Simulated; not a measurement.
# GaSiAs: the cost of one run

Computed with an electronic-structure code (DFT PBE+D3(BJ), scalar-relativistic, plane waves, PAW, unless a step's input says otherwise).

6 further runs of the same task are left out: 6 set aside as unsound or not needed.

### 1 The starting structure

The structure is trigonal, space group P3m1 (No. 156). The conventional cell has a = 4.090 Å, b = 4.090 Å, c = 28.000 Å, α = 90.00°, β = 90.00°, γ = 120.00°. Ga (site symmetry 3m) has 3 As at 2.41 Å as nearest neighbours. Around As (site symmetry 3m) lie 3 Ga at 2.41 Å.

As a file:

```cif
data_structure
_symmetry_space_group_name_H-M 'P 1'
_symmetry_Int_Tables_number 1
_cell_length_a 4.0899
_cell_length_b 4.0899
_cell_length_c 28.0000
_cell_angle_alpha 90.000
_cell_angle_beta 90.000
_cell_angle_gamma 120.000
_cell_volume 405.62
loop_
_atom_site_label
_atom_site_type_symbol
_atom_site_fract_x
_atom_site_fract_y
_atom_site_fract_z
_atom_site_occupancy
Ga1 Ga 0.33333 0.66667 0.50861 1
As1 As 0.66667 0.33333 0.49139 1
```

### 5 Plan of the scan

Atoms count from 1 in the order of the input.

Si is moved over the surface cell; relaxed at each place: the height of the adsorbate's atoms; substrate rigid; the origin of the map has the adsorbate above Ga1.

The axes are (1) position of Si3 along the first surface vector, from above Ga1: 9 values from 0.000 to 0.889, periodic; (2) position of Si3 along the second surface vector, from above Ga1: 9 values from 0.000 to 0.889, periodic.

Relaxed at each point: the height of the adsorbate's atoms; substrate rigid. Points are written as (first, second).

The two vectors of the plane (Å): (4.024, 0.000, 0.000); (-2.012, 3.485, 0.000).

(The set-up runs are not shown.)

### 6 Grid point (0/9, 0/9) of the map's two axes

File input.yaml:

```yaml
crystal:
  lattice:
    - [4.0241507803, 0.0, 0.0]
    - [-2.0120753902, 3.4850168044, 0.0]
    - [0.0, 0.0, 16.0876030551]
  atoms:
    - { symbol: Ga, position: [0.3333333333, 0.6666666667, 0.2851638643] }
    - { symbol: As, position: [0.6666666667, 0.3333333333, 0.2486386559] }
    - { symbol: Si, position: [0.3333333333, 0.6666666667, 0.430617478], spin: 2.0 }
basis:
  ecutwfc: 420
kpoints:
  mp_grid: { grid: [9, 9, 1] }
hamiltonian:
  xc: pbe
  pseudopotentials: { kind: paw, paw: { folder: soft_1 } }
  dispersion: d3bj
scf:
  occupations: { method: gaussian, width: 0.05 }
output:
  forces: true
  eigenvalues: true
  populations: true
magnetization:
  spin_polarized: true
relax:
  adjacent_minimum: "off"
  f_tol: 0.025
  max_steps: 16
  constraints: [{ sites: [0, 1] }, { sites: [2], fix: xy }]
efield:
  axis: 3
  dipole_correction: true
  ramp_width: 0.04
```

Run with:

```sh
$ dft run input.yaml --threads 1 --pin off --max-ram 3072MiB --backend cpu --events-out ev --progress --plain --runs-dir out
```

What time and memory should one allow on 1 thread of Intel Xeon 6975P-C (Granite Rapids), shared host?

About 30 s, with a peak of 0.51 GiB.
